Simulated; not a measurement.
# r2SCAN/def2-SVP run of C2H7NOSi (SMILES N[Si]1(O)CC1)

What is the energy change on altering one bond length of C2H7NOSi at r2SCAN/def2-SVP? 

The results are computed with an electronic-structure code.

72 further runs of the same task are left out: 72 set aside as unsound or not needed. Runs told in other sessions of the task aren't counted.

## 1. The system as given

The species is C2H7NOSi (12 atoms), meant as a singlet with charge 0. SMILES: `N[Si]1(O)CC1`. Geometry: relaxed at PBE0-D4/def2-TZVP. This is one conformer, not always the lowest.

Bond lengths: N1–Si2 1.705 Å, Si2–O3 1.639 Å, Si2–C4 1.816 Å, Si2–C5 1.818 Å, C4–C5 1.595 Å, N1–H6 1.007 Å, N1–H7 1.006 Å, O3–H8 0.959 Å, C4–H9 1.086 Å, C4–H10 1.086 Å, C5–H11 1.087 Å, C5–H12 1.086 Å. Some angles: N1–Si2–O3 110.6°, N1–Si2–C4 126.8°, N1–Si2–C5 119.0°, O3–Si2–C4 115.3°, O3–Si2–C5 122.1°, C4–Si2–C5 52.1°, Si2–C4–C5 64.0°, Si2–C5–C4 63.9°, Si2–N1–H6 121.3°, Si2–N1–H7 119.6°.

## 2. A single-point energy at r2SCAN/def2-SVP

Input file molecule.yaml:

```yaml
crystal:
  periodic: [false, false, false]
  atoms:
    - {symbol: N, position_ang: [-1.526600, -0.226600, 1.088800]}
    - {symbol: Si, position_ang: [0.054700, -0.215700, 0.451700]}
    - {symbol: O, position_ang: [1.088500, -0.992400, 1.459500]}
    - {symbol: C, position_ang: [0.802600, 1.075400, -0.583000]}
    - {symbol: C, position_ang: [0.278500, -0.220100, -1.352700]}
    - {symbol: H, position_ang: [-1.738500, 0.210300, 1.971300]}
    - {symbol: H, position_ang: [-2.314600, -0.202800, 0.463100]}
    - {symbol: H, position_ang: [0.770000, -1.825800, 1.812300]}
    - {symbol: H, position_ang: [0.262900, 1.988900, -0.815300]}
    - {symbol: H, position_ang: [1.878900, 1.218600, -0.612900]}
    - {symbol: H, position_ang: [-0.543500, -0.047500, -2.042300]}
    - {symbol: H, position_ang: [1.064100, -0.817500, -1.806500]}
basis:
  gaussian:
    orbitals: def2-SVP
hamiltonian:
  xc: r2scan
accuracy: high
output: {orbitals: {seedname: orbitals}}
```

On the command line:

```bash
$ dft run molecule.yaml --threads 1 --pin off --max-ram 2610MiB --events-out events.jsonl --progress --plain --runs-dir runs
```

The program printed:

```text
Warning: RAYON_NUM_THREADS=1 ignored (pool sized by the plan → 1); use --threads N
Functional definition: r2SCAN
  name "r2SCAN"
  parameter k0 = 0.174
  parameter k1 = 0.065
  parameter a1 = 4.9479
  exchange = r2scan_x(k0 = k0, k1 = k1, a1 = a1)
  correlation = r2scan_c
2571 factors; integrals over basis functions are off by at most 5.9e-9 eV
mean field evaluation 1: about -13576.9758 eV, gradient 8.7e1 eV
mean field evaluation 2: about -13560.7911 eV, gradient 1.2e2 eV
mean field evaluation 4: about -13592.8673 eV, gradient 5.7e0 eV
mean field evaluation 8: about -13592.9240 eV, gradient 1.7e-1 eV
mean field evaluation 16: about -13592.9240 eV, gradient 1.1e-5 eV
mean field -13592.92403972 eV, -499.5307448449 hartree, gradient 4.8e-8 eV, S^2 0.000000; 0 other end points of the search recorded, 0 dependent functions left out
reference -13592.92404056 eV, -499.5307448756 hartree; 24, 24 occupied and 85, 85 virtual orbitals, 2571 factors
Total energy: -13592.92404056 eV, -499.5307448756 hartree
```

It took 23 s on 1 thread of Arm Neoverse V1, shared host; peak memory 0.4 GiB.

## 3. The distorted shape at the same level

Input file input.yaml:

```yaml
crystal:
  periodic: [false, false, false]
  atoms:
    - symbol: "N"
      position_ang: [-1.463040, -0.357649, 0.824093]
    - symbol: Si
      position_ang: [0.118260, -0.346749, 0.186993]
    - symbol: O
      position_ang: [1.152060, -1.123449, 1.194793]
    - symbol: C
      position_ang: [0.866160, 0.944351, -0.847707]
    - symbol: C
      position_ang: [0.342060, -0.351149, -1.617407]
    - symbol: H
      position_ang: [-1.738500, 0.210300, 1.971300]
    - symbol: H
      position_ang: [-2.251040, -0.333849, 0.198393]
    - symbol: H
      position_ang: [0.833560, -1.956849, 1.547593]
    - symbol: H
      position_ang: [0.326460, 1.857851, -1.080007]
    - symbol: H
      position_ang: [1.942460, 1.087551, -0.877607]
    - symbol: H
      position_ang: [-0.479940, -0.178549, -2.307007]
    - symbol: H
      position_ang: [1.127660, -0.948549, -2.071207]
basis:
  gaussian:
    orbitals: def2-SVP
hamiltonian:
  xc: r2scan
output: {orbitals: {seedname: orbitals}}
accuracy: high
```

On the command line:

```bash
$ dft run input.yaml --threads 1 --pin off --max-ram 2610MiB --events-out events.jsonl --progress --plain --runs-dir runs
```

The program printed, cut to the lines that bear on the results:

```text
Warning: RAYON_NUM_THREADS=1 ignored (pool sized by the plan → 1); use --threads N
[... 7 set-up lines as earlier in the session ...]
2571 factors; integrals over basis functions are off by at most 7.9e-9 eV
mean field evaluation 1: about -13575.6444 eV, gradient 8.6e1 eV
mean field evaluation 2: about -13555.0146 eV, gradient 1.2e2 eV
mean field evaluation 4: about -13591.7946 eV, gradient 3.2e0 eV
mean field evaluation 8: about -13591.8149 eV, gradient 1.4e-1 eV
mean field evaluation 16: about -13591.8150 eV, gradient 2.8e-5 eV
mean field -13591.81498559 eV, -499.4899878574 hartree, gradient 6.5e-8 eV, S^2 0.000000; 0 other end points of the search recorded, 0 dependent functions left out
reference -13591.81498644 eV, -499.4899878886 hartree; 24, 24 occupied and 85, 85 virtual orbitals, 2571 factors
Total energy: -13591.81498644 eV, -499.4899878886 hartree
```

Wall time 25 s (1 thread of Arm Neoverse V1, shared host); peak memory 0.4 GiB.

## 4. What came out

Level: r2SCAN/def2-SVP.

| quantity | value |
| --- | --- |
| first shape: total energy | -499.53074 Eh |
| first shape: HOMO energy | -5.26 eV |
| first shape: LUMO energy | 0.87 eV |
| first shape: HOMO–LUMO gap | 6.14 eV |
| distorted shape: total energy | -499.48999 Eh |
| distorted shape: HOMO energy | -5.26 eV |
| distorted shape: LUMO energy | -0.52 eV |
| distorted shape: HOMO–LUMO gap | 4.74 eV |
| energy change with the N1–H6 bond stretched from 1.007 to 1.309 Å | 1.109 eV |

**Reading.** With the N1–H6 bond stretched from 1.007 to 1.309 Å the energy rises by 1.11 eV (107 kJ/mol). The first shape isn't relaxed at this level, so the change isn't measured from a minimum.
